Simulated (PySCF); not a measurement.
**C2H5GeSi (SMILES [SiH2]C#[C][GeH3]) at UBLYP/cc-pVDZ**

Aim: the vertical ionisation energy of C2H5GeSi at UBLYP/cc-pVDZ, from 2 runs. Input form: a Python script.

Program for the calculation: PySCF 2.14.0.

1 further run of the same task is left out (set aside as unsound or not needed).

### 1 The system as given

The species is C2H5GeSi (9 atoms), meant as a doublet with charge 0. As SMILES, `[SiH2]C#[C][GeH3]`. The shape is that of a PBE0-D4/def2-TZVP optimisation.

Bond lengths: Si1–C2 1.801 Å, C2–C3 1.218 Å, C3–Ge4 1.901 Å, Si1–H5 1.484 Å, Si1–H6 1.484 Å, Ge4–H7 1.533 Å, Ge4–H8 1.533 Å, Ge4–H9 1.533 Å. Some angles: Si1–C2–C3 174.7°, C2–C3–Ge4 179.2°, C2–Si1–H5 111.7°, C2–Si1–H6 111.7°, C3–Ge4–H7 108.6°, C3–Ge4–H8 108.5°, C3–Ge4–H9 108.5°, H5–Si1–H6 112.4°, H7–Ge4–H8 110.3°, H7–Ge4–H9 110.3°.

### 2 A single-point energy at UBLYP/cc-pVDZ

job.py

```python
from pyscf import gto, dft

molecule = gto.M(
    atom='''
Si     0.155147     4.415345    -2.751252
C      0.061227     1.525009    -0.955257
C      0.205035    -0.446920     0.223933
Ge     0.381914    -3.521505     2.073219
H     -1.388004     4.236388    -5.085442
H     -0.532714     6.634073    -1.180512
H      3.078931    -4.562933     1.879522
H     -1.505356    -5.396113     0.926911
H     -0.288750    -2.970838     4.836754
''',
    verbose=3,
    charge=0,
    spin=1,
    unit='bohr',
    basis='cc-pvdz',
    max_memory=1860,
)

mf = dft.UKS(molecule)
mf.xc = 'blyp'
mf.conv_tol = 1e-10
mf.grids.level = 5
mf.kernel()
if not mf.converged:
    mf = mf.newton().run(mf.mo_coeff, mf.mo_occ)

energy = mf.e_tot
print(f'total energy: {energy:.8f} hartree')
```

Launch:

```console
$ OMP_NUM_THREADS=1 python job.py
```

The program printed:

```text
converged SCF energy = -2445.57484981096  <S^2> = 0.75341337  2S+1 = 2.0034105
total energy: -2445.57484981 hartree
```

Run time: 45 s. Hardware: 1 thread of Intel Xeon 6975P-C (Granite Rapids), shared host; peak memory 0.53 GiB.

### 3 The singlet cation, same level

job.py

```python
from pyscf import gto, dft

molecule = gto.M(
    atom=[
    ('Si', (0.082100, 2.336500, -1.455900)),
    ('C', (0.032400, 0.807000, -0.505500)),
    ('C', (0.108500, -0.236500, 0.118500)),
    ('Ge', (0.202100, -1.863500, 1.097100)),
    ('H', (-0.734500, 2.241800, -2.691100)),
    ('H', (-0.281900, 3.510600, -0.624700)),
    ('H', (1.629300, -2.414600, 0.994600)),
    ('H', (-0.796600, -2.855500, 0.490500)),
    ('H', (-0.152800, -1.572100, 2.559500)),
],
    verbose=4,
    basis='cc-pvdz',
    max_memory=1860,
    charge=1,
)

mf = dft.RKS(molecule, xc='blyp')
mf.grids.level = 5
mf.conv_tol = 1e-10
mf.kernel()
if not mf.converged:
    mf = mf.newton().run(mf.mo_coeff, mf.mo_occ)

etot = mf.e_tot
print('E = %.10f Eh' % etot)
```

Launch:

```console
$ OMP_NUM_THREADS=1 python job.py
```

The program printed:

```text
PySCF version 2.14.0

[... 83 lines left out ...]
converged SCF energy = -2445.29425546574
E = -2445.2942554657 Eh
```

It took 20 s on 1 thread of Intel Xeon 6975P-C (Granite Rapids), shared host; peak memory 0.51 GiB.

### 4 Outcome

Level: UBLYP/cc-pVDZ.

| quantity | value |
| --- | --- |
| doublet C2H5GeSi: total energy | -2445.57485 Eh |
| doublet C2H5GeSi: dipole moment | 0.66 D |
| doublet C2H5GeSi: HOMO energy (highest over α and β) | -4.73 eV |
| doublet C2H5GeSi: LUMO energy (lowest over α and β) | -3.48 eV |
| doublet C2H5GeSi: ⟨S²⟩ | 0.753 |
| singlet cation: total energy | -2445.29426 Eh |
| singlet cation: HOMO energy | -11.87 eV |
| singlet cation: LUMO energy | -10.38 eV |
| singlet cation: HOMO–LUMO gap | 1.49 eV |
| vertical ionisation energy (to the singlet cation) | 7.635 eV |

In words: Removing an electron at fixed nuclei costs 7.64 eV (737 kJ/mol). Only the singlet of the ionised species was computed; a triplet could lie lower. Mulliken charges (singlet cation) run from -0.01 on C2 to +0.50 on Si1; they depend strongly on the basis.
